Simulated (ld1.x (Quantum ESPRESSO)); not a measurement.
# Ge: generating and testing an ultrasoft potential

Aim: build the potential from the settings below, then test how well it stands in for the atom: other configurations, scattering, ghost states and the plane-wave cutoff that it needs.

The numbers are computed with ld1.x (Quantum ESPRESSO) 7.5 (PBE, scalar-relativistic, spin-unpolarised reference atom).

## Step 1: Starting point

The settings as typed:

```
element                 : germanium (Ge, Z = 32)
type                    : ultrasoft
frozen core             : [Ar]
valence charge          : 14
reference configuration : 3d10 4s2 4p1 (charge +1)
partial waves           : 4s (bound): rcut 1.40, rcutus 1.90 bohr; 4s channel at 0.3 Ry: rcut 1.40, rcutus 1.90 bohr; 4p (bound): rcut 2.05, rcutus 2.35 bohr; 4p channel at 0.35 Ry: rcut 2.05, rcutus 2.35 bohr; 3d (bound): rcut 1.10, rcutus 1.40 bohr; 3d channel at -0.25 Ry: rcut 1.10, rcutus 1.40 bohr
local potential         : all-electron potential smoothed inside 1.15 bohr (lloc = -2)
core correction         : not asked for
augmentation charge     : built from norm-conserving waves at rcut, not smoothed further
```

The nodes and maxima of the atom's own shells, from an earlier all-electron run, set the scale for the radii.

All-electron outer shells of the reference configuration (PBE, scalar-relativistic, ld1.x):

```tsv
shell	level (eV)	outermost node (bohr)	outermost maximum (bohr)
3s	-177.52	0.26	0.54
3p	-124.65	0.23	0.54
3d	-38.32	–	0.50
4s	-19.86	0.77	1.71
4p	-11.24	0.82	2.08
```

## Step 2: Generation

Ge.in

```
 &input
   title='Ge', zed=32., rel=1, dft='PBE', iswitch=3,
   config='[Ar] 3d10 4s2 4p1',
   nld=3, rlderiv=2.55, eminld=-5.0, emaxld=5.0, deld=0.02
 /
 &inputp
   pseudotype=3, tm=.true., lloc=-2, rcloc=1.15,
   nlcc=.false.,
   file_pseudopw='Ge.UPF', file_wfcaegen='ae.wfc', file_wfcncgen='nc.wfc', file_beta='beta', file_chi='chi', file_wfcusgen='us.wfc'
 /
6
4S  1  0   2.00   0.00  1.40  1.90  0.0
4S  1  0   0.00   0.30  1.40  1.90  0.0
4P  2  1   1.00   0.00  2.05  2.35  0.0
4P  2  1   0.00   0.35  2.05  2.35  0.0
3D  3  2  10.00   0.00  1.10  1.40  0.0
3D  3  2   0.00  -0.25  1.10  1.40  0.0
 &test
   configts(1)='3d10 4s2 4p1'
 /
```

Launch:

```console
$ ld1.x < Ge.in > Ge.out
```

What the program wrote to Ge.out (without the banner and most projector matrices):

```text
     Program LD1 v.7.5
     --------------------------- All-electron run ----------------------------

     Ge
     scalar relativistic calculation

     atomic number is 32.00
     dft =PBE   lsd =0 sic =0 latt =0  beta=0.20 tr2=1.0E-14
     Exchange-correlation= PBE
                           (   1   4   3   4   0   0   0)
     mesh =1207 r(mesh) = 100.41023 a.u. xmin = -7.00 dx = 0.01250
     1 Ry =  13.60569312 eV, c = 137.03599908

     n l     nl                  e(Ry)          e(Ha)          e(eV)
     1 0     1S 1( 2.00)      -806.3012      -403.1506    -10970.2868
     2 0     2S 1( 2.00)      -101.4893       -50.7447     -1380.8324
     2 1     2P 1( 6.00)       -88.7687       -44.3843     -1207.7591
     3 0     3S 1( 2.00)       -13.0472        -6.5236      -177.5166
     3 1     3P 1( 6.00)        -9.1614        -4.5807      -124.6470
     3 2     3D 1(10.00)        -2.8164        -1.4082       -38.3186
     4 0     4S 1( 2.00)        -1.4596        -0.7298       -19.8584
     4 1     4P 1( 1.00)        -0.8263        -0.4131       -11.2421

     final scf error:  4.8E-15 reached in  33 iterations

     Etot =   -4197.122869 Ry,   -2098.561434 Ha,  -57104.765750 eV

     Ekin =    4273.191126 Ry,    2136.595563 Ha,   58139.727116 eV
     Encl =  -10095.359823 Ry,   -5047.679912 Ha, -137354.367721 eV
     Eh   =    1783.603090 Ry,     891.801545 Ha,   24267.156293 eV
     Exc  =    -158.557261 Ry,     -79.278631 Ha,   -2157.281438 eV

     normalization and overlap integrals

     s(1S/1S) =  1.000000  <r> =   0.0470  <r2> =    0.0030  r(max) =   0.0309
     s(2S/2S) =  1.000000  <r> =   0.2100  <r2> =    0.0520  r(max) =   0.1754
     s(2P/2P) =  1.000000  <r> =   0.1837  <r2> =    0.0414  r(max) =   0.1418
     s(3S/3S) =  1.000000  <r> =   0.6242  <r2> =    0.4495  r(max) =   0.5402
     s(3P/3P) =  1.000000  <r> =   0.6470  <r2> =    0.4929  r(max) =   0.5402
     s(3D/3D) =  1.000000  <r> =   0.7349  <r2> =    0.6921  r(max) =   0.5012
     s(4S/4S) =  1.000000  <r> =   2.0298  <r2> =    4.7228  r(max) =   1.7062
     s(4P/4P) =  1.000000  <r> =   2.5549  <r2> =    7.5850  r(max) =   2.0839

     ------------------------ End of All-electron run ------------------------

     --------------------- Generating US pseudopotential ---------------------

      Generating local potential from pseudized AE potential:
      Matching radius rcloc =   1.1500
      Enforcing V''(0)=0 (lloc=-2)

      Local pseudo, rcloc= 1.144 Estimated cut-off energy=    24.13 Ry

      Wfc   4S  rcut= 1.397  Using Troullier-Martins method
      Wfc-us  4S rcutus= 1.886  Estimated cut-off energy=    12.91 Ry

      Wfc   4S  rcut= 1.397  Using Troullier-Martins method
      Wfc-us  4S rcutus= 1.886  Estimated cut-off energy=    16.73 Ry

      Wfc   4P  rcut= 2.032  Using Troullier-Martins method
      Wfc-us  4P rcutus= 2.361  Estimated cut-off energy=    13.72 Ry

      Wfc   4P  rcut= 2.032  Using Troullier-Martins method
      Wfc-us  4P rcutus= 2.361  Estimated cut-off energy=    17.28 Ry

      Wfc   3D  rcut= 1.088  Using Troullier-Martins method
      Wfc-us  3D rcutus= 1.397  Estimated cut-off energy=    61.15 Ry

      Wfc   3D  rcut= 1.088  Using Troullier-Martins method
      Wfc-us  3D rcutus= 1.397  Estimated cut-off energy=   109.42 Ry

     ------------------- End of pseudopotential generation -------------------

     [... the all-electron block is printed once more ...]


     Computing logarithmic derivative in   2.56135
     Computing logarithmic derivative in   2.56135
     Computing the partial wave expansion
     R is outside the sphere for l=    0 j= 0.00
     R is outside the sphere for l=    0 j= 0.00
     R is outside the sphere for l=    1 j= 0.00
     R is outside the sphere for l=    1 j= 0.00
     R is outside the sphere for l=    2 j= 0.00
     R is outside the sphere for l=    2 j= 0.00

     ---------------------- Testing the pseudopotential ----------------------

     Ge
     scalar relativistic calculation

     atomic number is 32.00   valence charge is 14.00
     dft =PBE   lsd =0 sic =0 latt =0  beta=0.20 tr2=1.0E-14
     mesh =1207 r(mesh) = 100.41023 xmin = -7.00 dx = 0.01250

     n l     nl             e AE (Ry)        e PS (Ry)    De AE-PS (Ry)
     3 2     3D   1(10.00)       -2.81637       -2.81637        0.00000
     1 0     4S   1( 2.00)       -1.45956       -1.45957        0.00000
     2 1     4P   1( 1.00)       -0.82628       -0.82628        0.00000

     eps = 4.5E-15  iter = 18

     Etot =   -4197.122869 Ry,   -2098.561434 Ha,  -57104.765750 eV
     Etotps =  -181.609364 Ry,     -90.804682 Ha,   -2470.921272 eV

     Ekin =      39.223962 Ry,      19.611981 Ha,     533.669196 eV
     Encl =    -398.663565 Ry,    -199.331783 Ha,   -5424.094127 eV
     Ehrt =     156.355671 Ry,      78.177835 Ha,    2127.327273 eV
     Ecxc =     -22.386253 Ry,     -11.193127 Ha,    -304.580490 eV
     Epseu=      43.860821 Ry,      21.930411 Ha,     596.756876 eV

     ---------------------- End of pseudopotential test ----------------------
```

It took 3 s on 1 thread, shared host. This counts the later configuration tests of the new file too.

All-electron and pseudo partial waves u(r) = r·R(r), from the program's wave files:

| r (bohr) | 4s AE | 4s PS | 3d AE | 3d PS |
| --- | --- | --- | --- | --- |
| 0.118 | 0.2042 | 0.0845 | 0.2328 | 0.0059 |
| 0.235 | 0.0429 | 0.1673 | 0.7084 | 0.0434 |
| 0.353 | -0.2641 | 0.2492 | 1.0313 | 0.1312 |
| 0.470 | -0.3629 | 0.3276 | 1.1480 | 0.2642 |
| 0.588 | -0.2791 | 0.4032 | 1.1281 | 0.4201 |
| 0.705 | -0.1050 | 0.4737 | 1.0399 | 0.5608 |
| 0.822 | 0.0935 | 0.5389 | 0.9258 | 0.6554 |
| 0.940 | 0.2817 | 0.5984 | 0.8066 | 0.6866 |
| 1.058 | 0.4413 | 0.6509 | 0.6940 | 0.6567 |
| 1.175 | 0.5663 | 0.6953 | 0.5931 | 0.5871 |
| 1.292 | 0.6589 | 0.7312 | 0.5043 | 0.5043 |
| 1.410 | 0.7228 | 0.7583 | 0.4267 | 0.4267 |
| 1.528 | 0.7615 | 0.7759 | 0.3602 | 0.3602 |
| 1.645 | 0.7793 | 0.7834 | 0.3039 | 0.3039 |
| 1.763 | 0.7804 | 0.7809 | 0.2558 | 0.2558 |
| 1.880 | 0.7684 | 0.7684 | 0.2153 | 0.2153 |
| 1.998 | 0.7462 | 0.7462 | 0.1807 | 0.1807 |
| 2.115 | 0.7167 | 0.7167 | 0.1518 | 0.1518 |
| 2.232 | 0.6819 | 0.6819 | 0.1274 | 0.1274 |
| 2.350 | 0.6433 | 0.6433 | 0.1066 | 0.1066 |
| 2.468 | 0.6027 | 0.6027 | 0.0892 | 0.0892 |
| 2.585 | 0.5617 | 0.5617 | 0.0746 | 0.0746 |
| 2.702 | 0.5207 | 0.5207 | 0.0624 | 0.0624 |
| 2.820 | 0.4803 | 0.4803 | 0.0521 | 0.0521 |
| 2.938 | 0.4412 | 0.4412 | 0.0434 | 0.0434 |
| 3.055 | 0.4042 | 0.4042 | 0.0362 | 0.0362 |

(Continued in part 2 of 2.)
